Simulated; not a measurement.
# BaCaGe2: a trial structure relaxed, part 2 of 4

Where does this trial cell of BaCaGe2 go when cell and atoms are let free?

DFT PBE, scalar-relativistic, plane waves, PAW. Earlier steps stand in the parts before.

## (3) Coarse relaxation

File input.yaml:

```yaml
crystal:
  lattice:
    - [4.56967682, 0.0, 0.0]
    - [0.0, 4.56967682, 0.0]
    - [0.0, 0.0, 5.17534341]
  atoms:
    - { symbol: Ba, position: [0.0, 0.0, 0.0] }
    - { symbol: Ca, position: [0.0, 0.0, 0.5] }
    - { symbol: Ge, position: [0.5, 0.5, 0.28745372] }
    - { symbol: Ge, position: [0.5, 0.5, 0.71254628] }
basis:
  ecutwfc: 420
kpoints:
  mp_grid: { grid: [4, 4, 4] }
hamiltonian:
  xc: pbe
scf:
  occupations: { method: gaussian, width: 0.1 }
  lower_state_search: "off"
output:
  forces: true
  stress: true
  eigenvalues: true
relax:
  adjacent_minimum: "off"
  f_tol: 0.04
  max_steps: 70
  cell: { stress_tol: 0.4 }
```

On the command line:

```bash
> dft run input.yaml --threads 1 --pin off --max-ram 2048MiB --backend cpu --events-out ev --progress --plain --runs-dir out
```

Standard output:

```text
Warning: RAYON_NUM_THREADS=1 ignored (pool sized by the plan → 1); use --threads N
Engine: dft, aarch64-unknown-linux-gnu
Pseudopotentials: kind: paw
Pseudopotential: Ba, paw, valence charge 10, recommended cutoff 420 eV (normal), Ba.paw
Pseudopotential: Ca, paw, valence charge 10, recommended cutoff 420 eV (normal), Ca.paw
Pseudopotential: Ge, paw, valence charge 14, recommended cutoff 420 eV (normal), Ge.paw
Functional definition: PBE
  parameter kappa = 0.804
  parameter beta = 0.06672455060314922
  exchange = pbe_x(kappa = kappa, mu = beta*pi^2/3)
  correlation = pbe_c(beta = beta)
Crystal: 4 atoms, lattice volume = 108.071 Å³
Basis set: ecut = 420 eV, 2129 PW (Γ), exchange–correlation on 64×64×72 points (8 copies of the dense FFT grid, shifted against one another)
Bands: 29, of which v1, the nominal top of the filled ones, is band 24 counted from 1 (23 counted from 0)
Symmetry: 16 space group operations
Space group: P4/mmm (ITA 123), of the structure as read, at distance tolerance 4.8e-5 Å
k-points: 18 of 64
Non-local potential: Ba, projectors of the file, l = 0: 3, l = 1: 2, l = 2: 2, l = 3: 2
Non-local potential: Ca, projectors of the file, l = 0: 3, l = 1: 2, l = 2: 2
Non-local potential: Ge, projectors of the file, l = 0: 2, l = 1: 2, l = 2: 3, l = 3: 1
PAW form: soft (Blöchl's): semilocal exchange-correlation on the pseudo side does not see the compensation charge
PAW one-centre angular grid: Ba, 194 points (default); XC on 64 Gauss nodes
PAW one-centre angular grid: Ca, 110 points (default); XC on 64 Gauss nodes
PAW one-centre angular grid: Ge, 590 points (default); XC on 64 Gauss nodes
Initial density: superposition of atomic densities (neutral atoms: chi_scale 0, normalization atom), corrected by the library's trained network
Initial wavefunctions: pseudopotential atomic-orbital guess
Functional: x = pbe(κ = 0.804, μ = 0.2195149727645171), c = pbe(β = 0.06672455060314922)
SCF iter   1: F=—  HF=-16354.777278 eV  |F-HF|=—  |Δ(HF+E_count)|=         —  Δρ=4.95e-3  dr2=5.32e-2  ethr=1.77e-3  ⟨swp⟩=8.1  Hψ=2681  notcnv=0
preconditioner: auto → Kerker (q_TF=auto, 2.383 Å⁻¹)  [metal: Δε(μ)=0.051 eV  Ē_g=8.818 eV  σ=0.100 eV  W_gap=0.27  n_scr=26 (ndim 8)  ℏωp=15.2 eV  f_vac=0.000  D(μ)=2.40/eV (n_scr^D=18)]
SCF iter   2: F=—  HF=-16354.772051 eV  |F-HF|=—  |Δ(HF+E_count)|=   5.23e-3  Δρ=2.77e-3  dr2=1.67e-2  ethr=1.11e-4  ⟨swp⟩=2.1  Hψ=854  notcnv=0  defer=5
SCF iter   3: F=—  HF=-16354.769302 eV  |F-HF|=—  |Δ(HF+E_count)|=   2.75e-3  Δρ=7.03e-4  dr2=1.50e-3  ethr=3.49e-5  ⟨swp⟩=2.0  Hψ=643  notcnv=0  defer=5
SCF iter   4: F=—  HF=-16354.769150 eV  |F-HF|=—  |Δ(HF+E_count)|=   1.51e-4  Δρ=3.32e-4  dr2=1.87e-4  ethr=3.13e-6  ⟨swp⟩=2.0  Hψ=920  notcnv=0  defer=5
SCF iter   5: F=—  HF=-16354.769072 eV  |F-HF|=—  |Δ(HF+E_count)|=   7.87e-5  Δρ=1.51e-4  dr2=4.60e-5  ethr=3.90e-7  ⟨swp⟩=2.0  Hψ=916  notcnv=0  defer=5
SCF iter   6: F=—  HF=-16354.768783 eV  |F-HF|=—  |Δ(HF+E_count)|=   2.89e-4  Δρ=4.82e-5  dr2=4.59e-6  ethr=9.59e-8  ⟨swp⟩=2.0  Hψ=952  notcnv=0  defer=6
SCF iter   7: F=—  HF=-16354.768783 eV  |F-HF|=—  |Δ(HF+E_count)|=   6.06e-7  Δρ=1.12e-5  dr2=2.10e-7  ethr=9.57e-9  ⟨swp⟩=2.0  Hψ=632  notcnv=0  defer=6
SCF iter   8: F=-16354.768783 eV  HF=-16354.768783 eV  |F-HF|=4.37e-11  |Δ(HF+E_count)|=   4.27e-8  Δρ=3.10e-6  dr2=1.78e-8  ethr=2.08e-10  ⟨swp⟩=7.8  Hψ=2508  notcnv=0
SCF 1 converged in 8 iterations: F = -16354.768783 eV  dr2 = 1.78e-8
relax step   1: F+E_penalty+E_count = -16354.76878341 eV  Δ(F+E_penalty+E_count) = +0.000e0 eV  max|allowed force component| = 3.273e0 eV/Å  Δτ_max = 0.0000 Å  P = +5.780 GPa  Ω = 108.071 Å³  (8 SCF iters, dr2 threshold 1.00e-7 eV, accepted)
Crystal: 4 atoms, lattice volume = 108.868 Å³
Basis set: ecut = 420 eV, 2123 PW (Γ), exchange–correlation on 64×64×72 points (8 copies of the dense FFT grid, shifted against one another)
Initial density: handed on by an earlier stage of this run
Initial wavefunctions: those handed on with the density
iter 1 solved again at ethr=4.37e-4 eV; its pass at ethr=3.10e-3 eV (dr2=2.10e-1 eV) is discarded
SCF iter   1: F=—  HF=-16356.059987 eV  |F-HF|=—  |Δ(HF+E_count)|=         —  Δρ=8.63e-3  dr2=2.13e-1  ethr=4.37e-4  ⟨swp⟩=1.2  Hψ=3163  notcnv=0
preconditioner: auto → Kerker (q_TF=auto, 2.380 Å⁻¹)  [metal: Δε(μ)=0.046 eV  Ē_g=8.820 eV  σ=0.100 eV  W_gap=0.25  n_scr=28 (ndim 8)  ℏωp=15.1 eV  f_vac=0.000  D(μ)=3.03/eV (n_scr^D=18)]
SCF iter   2: F=—  HF=-16356.018232 eV  |F-HF|=—  |Δ(HF+E_count)|=   4.18e-2  Δρ=5.08e-3  dr2=7.20e-2  ethr=4.37e-4  ⟨swp⟩=2.4  Hψ=651  notcnv=0
SCF iter   3: F=—  HF=-16356.000047 eV  |F-HF|=—  |Δ(HF+E_count)|=   1.82e-2  Δρ=1.33e-3  dr2=2.11e-3  ethr=1.50e-4  ⟨swp⟩=2.2  Hψ=902  notcnv=0
SCF iter   4: F=—  HF=-16355.999822 eV  |F-HF|=—  |Δ(HF+E_count)|=   2.25e-4  Δρ=6.68e-4  dr2=7.24e-4  ethr=4.40e-6  ⟨swp⟩=2.2  Hψ=923  notcnv=0
SCF iter   5: F=—  HF=-16355.999541 eV  |F-HF|=—  |Δ(HF+E_count)|=   2.81e-4  Δρ=2.44e-4  dr2=1.45e-4  ethr=1.51e-6  ⟨swp⟩=2.0  Hψ=914  notcnv=0
SCF iter   6: F=—  HF=-16355.999186 eV  |F-HF|=—  |Δ(HF+E_count)|=   3.56e-4  Δρ=8.93e-5  dr2=2.49e-5  ethr=3.03e-7  ⟨swp⟩=2.0  Hψ=901  notcnv=0
SCF iter   7: F=—  HF=-16355.999184 eV  |F-HF|=—  |Δ(HF+E_count)|=   1.74e-6  Δρ=2.86e-5  dr2=1.64e-6  ethr=5.18e-8  ⟨swp⟩=2.1  Hψ=816  notcnv=0
SCF iter   8: F=-16355.999184 eV  HF=-16355.999184 eV  |F-HF|=7.93e-10  |Δ(HF+E_count)|=   8.00e-8  Δρ=5.32e-6  dr2=4.58e-8  ethr=8.33e-10  ⟨swp⟩=8.1  Hψ=2953  notcnv=0
SCF 2 converged in 8 iterations: F = -16355.999184 eV  dr2 = 4.58e-8
relax step   2: F+E_penalty+E_count = -16355.99918405 eV  Δ(F+E_penalty+E_count) = -1.230e0 eV  max|allowed force component| = 1.197e0 eV/Å  Δτ_max = 0.0306 Å  P = +2.473 GPa  Ω = 108.868 Å³  energy of the carried Pulay correction = -6.661e-5 eV  (8 SCF iters, dr2 threshold 4.00e-7 eV, accepted)
Crystal: 4 atoms, lattice volume = 107.250 Å³
Basis set: ecut = 420 eV, 2099 PW (Γ), exchange–correlation on 64×64×72 points (8 copies of the dense FFT grid, shifted against one another)
iter 1 solved again at ethr=1.14e-4 eV; its pass at ethr=3.10e-3 eV (dr2=5.47e-2 eV) is discarded
SCF iter   1: F=—  HF=-16356.816128 eV  |F-HF|=—  |Δ(HF+E_count)|=         —  Δρ=5.34e-3  dr2=5.66e-2  ethr=1.14e-4  ⟨swp⟩=2.1  Hψ=3693  notcnv=0
preconditioner: auto → Kerker (q_TF=auto, 2.386 Å⁻¹)  [metal: Δε(μ)=0.077 eV  Ē_g=8.834 eV  σ=0.100 eV  W_gap=0.41  n_scr=28 (ndim 8)  ℏωp=15.2 eV  f_vac=0.000  D(μ)=2.60/eV (n_scr^D=18)]
SCF iter   2: F=—  HF=-16356.804246 eV  |F-HF|=—  |Δ(HF+E_count)|=   1.19e-2  Δρ=3.52e-3  dr2=2.58e-2  ethr=1.14e-4  ⟨swp⟩=1.8  Hψ=575  notcnv=0
SCF iter   3: F=—  HF=-16356.798083 eV  |F-HF|=—  |Δ(HF+E_count)|=   6.16e-3  Δρ=1.13e-3  dr2=1.80e-3  ethr=5.37e-5  ⟨swp⟩=2.3  Hψ=1033  notcnv=0
SCF iter   4: F=—  HF=-16356.797983 eV  |F-HF|=—  |Δ(HF+E_count)|=   1.00e-4  Δρ=6.24e-4  dr2=7.11e-4  ethr=3.74e-6  ⟨swp⟩=2.2  Hψ=981  notcnv=0
SCF iter   5: F=—  HF=-16356.797780 eV  |F-HF|=—  |Δ(HF+E_count)|=   2.03e-4  Δρ=2.11e-4  dr2=9.81e-5  ethr=1.48e-6  ⟨swp⟩=2.1  Hψ=943  notcnv=0
SCF iter   6: F=—  HF=-16356.797444 eV  |F-HF|=—  |Δ(HF+E_count)|=   3.36e-4  Δρ=6.83e-5  dr2=7.25e-6  ethr=2.04e-7  ⟨swp⟩=2.0  Hψ=801  notcnv=0
SCF iter   7: F=—  HF=-16356.797441 eV  |F-HF|=—  |Δ(HF+E_count)|=   2.92e-6  Δρ=2.56e-5  dr2=7.38e-7  ethr=1.51e-8  ⟨swp⟩=2.4  Hψ=999  notcnv=0
SCF iter   8: F=-16356.797441 eV  HF=-16356.797441 eV  |F-HF|=3.64e-8  |Δ(HF+E_count)|=   2.66e-7  Δρ=6.83e-6  dr2=8.62e-8  ethr=8.33e-10  ⟨swp⟩=8.2  Hψ=2977  notcnv=0
SCF 3 converged in 8 iterations: F = -16356.797441 eV  dr2 = 8.62e-8
relax step   3: F+E_penalty+E_count = -16356.79744117 eV  Δ(F+E_penalty+E_count) = -7.983e-1 eV  max|allowed force component| = 3.219e-1 eV/Å  Δτ_max = 0.0010 Å  P = +2.011 GPa  Ω = 107.250 Å³  energy of the carried Pulay correction = +6.920e-5 eV  (8 SCF iters, dr2 threshold 4.00e-7 eV, accepted)
[... from here on, the SCF cycles and remarks between the steps are left out ...]
relax step   4: F+E_penalty+E_count = -16357.31676786 eV  Δ(F+E_penalty+E_count) = -5.193e-1 eV  max|allowed force component| = 6.395e-2 eV/Å  Δτ_max = 0.0603 Å  P = +2.652 GPa  Ω = 105.613 Å³  energy of the carried Pulay correction = +2.087e-4 eV  (8 SCF iters, dr2 threshold 4.00e-7 eV, accepted)
relax step   5: F+E_penalty+E_count = -16357.70898718 eV  Δ(F+E_penalty+E_count) = -3.922e-1 eV  max|allowed force component| = 8.848e-2 eV/Å  Δτ_max = 0.0593 Å  P = +2.280 GPa  Ω = 106.683 Å³  energy of the carried Pulay correction = +1.173e-4 eV  (8 SCF iters, dr2 threshold 4.00e-7 eV, accepted)
relax step   6: F+E_penalty+E_count = -16357.95523629 eV  Δ(F+E_penalty+E_count) = -2.462e-1 eV  max|allowed force component| = 2.901e-1 eV/Å  Δτ_max = 0.0425 Å  P = +1.559 GPa  Ω = 107.864 Å³  energy of the carried Pulay correction = +1.742e-5 eV  (7 SCF iters, dr2 threshold 4.00e-7 eV, accepted)
relax step   7: F+E_penalty+E_count = -16358.05196683 eV  Δ(F+E_penalty+E_count) = -9.673e-2 eV  max|allowed force component| = 7.096e-2 eV/Å  Δτ_max = 0.0089 Å  P = -0.798 GPa  Ω = 110.693 Å³  energy of the carried Pulay correction = -2.174e-4 eV  (7 SCF iters, dr2 threshold 4.00e-7 eV, accepted)
relax step   8: F+E_penalty+E_count = -16358.06084567 eV  Δ(F+E_penalty+E_count) = -8.879e-3 eV  max|allowed force component| = 4.614e-2 eV/Å  Δτ_max = 0.0078 Å  P = -0.535 GPa  Ω = 109.775 Å³  energy of the carried Pulay correction = -1.419e-4 eV  (5 SCF iters, dr2 threshold 4.00e-7 eV, accepted)
relax step   9: F+E_penalty+E_count = -16358.06519065 eV  Δ(F+E_penalty+E_count) = -4.345e-3 eV  max|allowed force component| = 8.105e-2 eV/Å  Δτ_max = 0.0036 Å  P = -0.036 GPa  Ω = 108.360 Å³  energy of the carried Pulay correction = -2.424e-5 eV  (6 SCF iters, dr2 threshold 4.00e-7 eV, accepted)
relax step  10: F+E_penalty+E_count = -16358.06734280 eV  Δ(F+E_penalty+E_count) = -2.152e-3 eV  max|allowed force component| = 1.528e-2 eV/Å  Δτ_max = 0.0156 Å  P = +0.199 GPa  Ω = 107.430 Å³  energy of the carried Pulay correction = +5.395e-5 eV  (6 SCF iters, dr2 threshold 4.00e-7 eV, accepted)
relax step  11: F+E_penalty+E_count = -16358.06783289 eV  Δ(F+E_penalty+E_count) = -4.901e-4 eV  max|allowed force component| = 9.658e-3 eV/Å  Δτ_max = 0.0068 Å  P = +0.114 GPa  Ω = 107.267 Å³  energy of the carried Pulay correction = +6.774e-5 eV  (5 SCF iters, dr2 threshold 4.00e-7 eV, accepted)
relax step  12: F+E_penalty+E_count = -16358.25668936 eV  Δ(F+E_penalty+E_count) = -1.889e-1 eV  max|allowed force component| = 2.307e-2 eV/Å  Δτ_max = 0.0000 Å  P = +2.112 GPa  Ω = 107.267 Å³  stress off target by 5.67e0 GPa  SCF on the basis re-selected at this cell (its energy is not comparable with the rows above)  (8 SCF iters)
relax step  13: F+E_penalty+E_count = -16358.34472097 eV  Δ(F+E_penalty+E_count) = -8.803e-2 eV  max|allowed force component| = 1.423e-1 eV/Å  Δτ_max = 0.0374 Å  P = +1.713 GPa  Ω = 107.751 Å³  energy of the carried Pulay correction = -3.207e-5 eV  (6 SCF iters, dr2 threshold 4.00e-7 eV, accepted)
relax step  14: F+E_penalty+E_count = -16358.38713151 eV  Δ(F+E_penalty+E_count) = -4.241e-2 eV  max|allowed force component| = 1.420e-1 eV/Å  Δτ_max = 0.0284 Å  P = -0.097 GPa  Ω = 112.781 Å³  energy of the carried Pulay correction = -4.084e-4 eV  (6 SCF iters, dr2 threshold 4.00e-7 eV, accepted)
relax step  15: F+E_penalty+E_count = -16358.39817760 eV  Δ(F+E_penalty+E_count) = -1.105e-2 eV  max|allowed force component| = 7.050e-2 eV/Å  Δτ_max = 0.0227 Å  P = -0.129 GPa  Ω = 112.669 Å³  energy of the carried Pulay correction = -3.988e-4 eV  (6 SCF iters, dr2 threshold 4.00e-7 eV, accepted)
relax step  16: F+E_penalty+E_count = -16358.36377177 eV  Δ(F+E_penalty+E_count) = +3.441e-2 eV  max|allowed force component| = 2.240e-1 eV/Å  Δτ_max = 0.0526 Å  P = -0.092 GPa  Ω = 111.565 Å³  energy of the carried Pulay correction = -3.117e-4 eV  (8 SCF iters, dr2 threshold 3.11e-7 eV, rejected (line search))
relax step  17: F+E_penalty+E_count = -16358.40118503 eV  Δ(F+E_penalty+E_count) = -3.007e-3 eV  max|allowed force component| = 8.190e-4 eV/Å  Δτ_max = 0.0122 Å  P = -0.010 GPa  Ω = 112.086 Å³  energy of the carried Pulay correction = -3.546e-4 eV  (8 SCF iters, accepted)
Basis set: ecut = 420 eV, 2185 PW (Γ), exchange–correlation on 54×54×100 points (8 copies of the dense FFT grid, shifted against one another)
iter 1 solved again at ethr=7.17e-7 eV; its pass at ethr=3.10e-3 eV (dr2=3.44e-4 eV) is discarded
SCF iter   1: F=—  HF=-16358.383780 eV  |F-HF|=—  |Δ(HF+E_count)|=         —  Δρ=1.48e-3  dr2=1.02e-4  ethr=7.17e-7  ⟨swp⟩=2.8  Hψ=3689  notcnv=0
preconditioner: auto → Resta (q_TF=auto, 2.369 Å⁻¹)  ε∞=3.9  [insulator: Δε(μ)=0.214 eV  Ē_g=8.708 eV  σ=0.100 eV  W_gap=0.79  n_scr=28 (ndim 8)  ℏωp=14.9 eV  f_vac=0.000  D(μ)=1.41/eV (n_scr^D=2)  ε∞_Penn≈3.9]
SCF iter   2: F=—  HF=-16358.398052 eV  |F-HF|=—  |Δ(HF+E_count)|=   1.43e-2  Δρ=7.45e-4  dr2=2.45e-5  ethr=2.11e-7  ⟨swp⟩=2.0  Hψ=673  notcnv=0
SCF iter   3: F=—  HF=-16358.401859 eV  |F-HF|=—  |Δ(HF+E_count)|=   3.81e-3  Δρ=3.27e-4  dr2=5.47e-6  ethr=5.10e-8  ⟨swp⟩=2.1  Hψ=698  notcnv=0
SCF iter   4: F=—  HF=-16358.402730 eV  |F-HF|=—  |Δ(HF+E_count)|=   8.70e-4  Δρ=2.76e-5  dr2=3.54e-7  ethr=1.14e-8  ⟨swp⟩=2.0  Hψ=924  notcnv=0
SCF iter   5: F=—  HF=-16358.402732 eV  |F-HF|=—  |Δ(HF+E_count)|=   1.95e-6  Δρ=8.80e-6  dr2=4.50e-8  ethr=7.38e-10  ⟨swp⟩=2.0  Hψ=926  notcnv=0
SCF iter   6: F=—  HF=-16358.402732 eV  |F-HF|=—  |Δ(HF+E_count)|=   4.48e-7  Δρ=2.06e-6  dr2=9.86e-9  ethr=9.37e-11  ⟨swp⟩=2.5  Hψ=840  notcnv=0
SCF iter   7: F=-16358.402732 eV  HF=-16358.402732 eV  |F-HF|=5.95e-10  |Δ(HF+E_count)|=   4.77e-9  Δρ=5.46e-7  dr2=1.26e-9  ethr=5.33e-12  ⟨swp⟩=4.1  Hψ=1874  notcnv=0
SCF 18 converged in 7 iterations: F = -16358.402732 eV  dr2 = 1.26e-9
relax step  18: F+E_penalty+E_count = -16358.40273201 eV  Δ(F+E_penalty+E_count) = -1.547e-3 eV  max|allowed force component| = 3.105e-4 eV/Å  Δτ_max = 0.0000 Å  P = +0.022 GPa  Ω = 112.086 Å³  stress off target by 7.91e-2 GPa  SCF on the basis re-selected at this cell (its energy is not comparable with the rows above)  (7 SCF iters)
basis re-selected at this cell: Δ(F+E_penalty+E_count) = -1.547e-3 eV, ΔP = +0.031 GPa vs the last step (what re-selecting the basis moved, of the pressure what is left beyond the Pulay correction that the steps carried, after the strain that the cell walked since its last selection, with what the two solves' SCF thresholds leave and, on support functions, any second-order correction that the steps lacked; it is no measure of the basis error at this ecutwfc). The dense FFT grid was sized anew with the basis: this SCF ran on 27×27×50 points, the steps before it on 27×27×48, so part of this shift can come from that change (see relax.cell in the input reference). This SCF's stress stands 7.91e-2 GPa from its target on what of the cell is left free (relax.cell.stress_tol is 4.00e-1 GPa) and its largest allowed force component is 3.11e-4 eV/Å (relax.f_tol is 4.00e-2 eV/Å): within both
SCF converged after 7 iterations
Free energy (F): -16358.402732 eV
Harris-Foulkes:  -16358.402732 eV  (|F-HF|=5.95e-10)
Internal energy: -16358.395683 eV  (E = F + TS)
E sigma→0 (E₀):  -16358.399208 eV
Entropy (-TS):   -0.007049 eV (-1.762 meV/atom)
Fermi energy:    8.843770 eV
--- Per-component energies (eV) ---
  E_band       = -447.930985
  E_kinetic    = 668.287295
  E_local      = -6106.801723  (includes V_loc(G=0)·N_el)
  E_nonlocal   = 953.138300
  E_hartree    = 2596.191813
  E_xc         = -456.670882
  E_vxc        = -436.240808  (∫ρ·V_xc dr)
  E_paw        = -10119.765566  (= ΣΔE_a)
  E_vpaw       = -718.699414  (= ΣTr[D̂ρ^β])
  E_aug_tail   = 0.000699  (compensation charges beyond the density's cutoff)
  E_ewald      = -3892.775620
  E_smearing   = -0.007049  (= −TS)
  E_closure    = -0.000000  (closes the sum)
  Σ components = -16358.402732   (vs F -16358.402732, Δ=0.00e0)
--- Forces (eV/Å), atoms counted from 1 ---
  atom   1  Ba     0.00000000     0.00000000     0.00000000
  atom   2  Ca     0.00000000     0.00000000     0.00000000
  atom   3  Ge     0.00000000     0.00000000     0.00031055
  atom   4  Ge     0.00000000     0.00000000    -0.00031055
  max |Σ_I F_I| component: 4.73e-30 eV/Å
--- Stress (GPa, compression-positive) ---
       -0.007119       0.000000       0.000000
        0.000000      -0.007119       0.000000
        0.000000       0.000000       0.079143
  P = ⅓ Tr σ = 0.0216 GPa (0.216 kbar)
--- Band table (eV; the first three rows and the last of 18) ---
  k-point 0: bands = ["-31.9453", "-19.3241", "-15.2085", "-15.1921", "-15.1921", "-15.1719", "-15.1719", "-15.1646", "-15.1624", "-15.1588", "-15.1588", "-15.1564", "-13.0470", "-12.9306", "-12.9306", "-4.6959", "-4.2033", "-4.2033", "-0.3913", "1.7851", "5.5638", "9.3406", "9.4430", "9.5315", "9.5315", "9.8584", "9.8584", "10.6780", "11.4024"]
  k-point 1: bands = ["-31.9453", "-19.3243", "-15.2081", "-15.1920", "-15.1920", "-15.1721", "-15.1721", "-15.1646", "-15.1625", "-15.1593", "-15.1588", "-15.1564", "-13.0452", "-12.9306", "-12.9306", "-4.7146", "-4.2034", "-4.2034", "-0.2303", "1.4592", "6.1521", "8.9931", "9.4176", "9.4640", "9.4640", "9.9713", "9.9713", "10.4938", "11.0616"]
  k-point 2: bands = ["-31.9453", "-19.3245", "-15.2076", "-15.1918", "-15.1918", "-15.1723", "-15.1723", "-15.1645", "-15.1625", "-15.1597", "-15.1587", "-15.1564", "-13.0435", "-12.9306", "-12.9306", "-4.7330", "-4.2036", "-4.2036", "-0.0078", "1.0998", "7.1864", "7.8974", "9.4184", "9.4184", "9.5208", "10.0643", "10.0643", "10.2961", "11.8770"]
  k-point 17: bands = ["-31.9346", "-19.1826", "-15.2041", "-15.1959", "-15.1959", "-15.1741", "-15.1741", "-15.1699", "-15.1685", "-15.1545", "-15.1478", "-15.1461", "-13.0153", "-13.0076", "-13.0076", "-4.9038", "-4.9038", "-4.3952", "1.0181", "2.3043", "6.4032", "6.4032", "7.4963", "7.4963", "8.0076", "8.6944", "10.9457", "11.2788", "11.7537"]
--- Relaxed structure (16 steps of the walk, 15 accepted, 2 SCFs on fresh bases) ---
  F+E_penalty+E_count = -16358.40273201 eV   max|allowed force component| = 3.105e-4 eV/Å   (the final SCF, on the basis selected at the relaxed cell)
  cell:  # Å, volume = 112.0862 Å³
    - [3.900194829688316, 3.880090765700904e-33, 0.0]
    - [3.880090765700904e-33, 3.900194829688316, 0.0]
    - [0.0, 0.0, 7.3685062366990755]
  atoms:
    - { symbol: Ba, position: [-1.530517640020292e-35, 1.6366765313409637e-36, -1.675950114368166e-19] }
    - { symbol: Ca, position: [1.3861894583945456e-34, 6.24638080507457e-36, 0.49999999999999994] }
    - { symbol: Ge, position: [0.5000000000000001, 0.5000000000000001, 0.29897481014199] }
    - { symbol: Ge, position: [0.5000000000000001, 0.5000000000000001, 0.7010251898580099] }
```

Run time: 66 s. Hardware: 1 thread of Arm Neoverse V2, shared host; peak memory 0.4 GiB.

Relaxation path:

| step | E - E(step 1) (eV/cell) | largest force component (eV/Å) | pressure (GPa) | volume (Å³) |
| --- | --- | --- | --- | --- |
| 1 | 0.0000 | 3.2734 | 5.78 | 108.07 |
| 2 | -1.2304 | 1.1971 | 2.47 | 108.87 |
| 3 | -2.0287 | 0.3219 | 2.01 | 107.25 |
| 4 | -2.5480 | 0.0640 | 2.65 | 105.61 |
| 5 | -2.9402 | 0.0885 | 2.28 | 106.68 |
| 6 | -3.1865 | 0.2901 | 1.56 | 107.86 |
| 7 | -3.2832 | 0.0710 | -0.80 | 110.69 |
| 8 | -3.2921 | 0.0461 | -0.53 | 109.77 |
| 9 | -3.2964 | 0.0810 | -0.04 | 108.36 |
| 10 | -3.2986 | 0.0153 | 0.20 | 107.43 |
| 11 | -3.2990 | 0.0097 | 0.11 | 107.27 |
| 12 | -3.4879 | 0.0231 | 2.11 | 107.27 |
| 13 | -3.5759 | 0.1423 | 1.71 | 107.75 |
| 14 | -3.6183 | 0.1420 | -0.10 | 112.78 |
| 15 | -3.6294 | 0.0705 | -0.13 | 112.67 |
| 16 | -3.5950 | 0.2240 | -0.09 | 111.57 |
| 17 | -3.6324 | 0.0008 | -0.01 | 112.09 |
| 18 | -3.6339 | 0.0003 | 0.02 | 112.09 |

Step 1 is the start. Steps 12, 18 each repeat the geometry before them on a plane-wave basis chosen anew, so the energy can jump there without any move. Step 16 was tried and not accepted.

|  | before | after | change |
| --- | --- | --- | --- |
| a (Å) | 4.570 | 3.900 | -14.7 % |
| b (Å) | 4.570 | 3.900 | -14.7 % |
| c (Å) | 5.175 | 7.369 | +42.4 % |
| volume (Å³/atom) | 27.02 | 28.02 | +3.7 % |
| shortest distance (Å) | 2.200 | 2.963 | +34.7 % |
| space group (0.01 Å) | P4/mmm | P4/mmm | same |

Forces and stress were held to the start's 16 operations: a distortion of lower symmetry was not tested.

(Continued in part 3 of 4.)
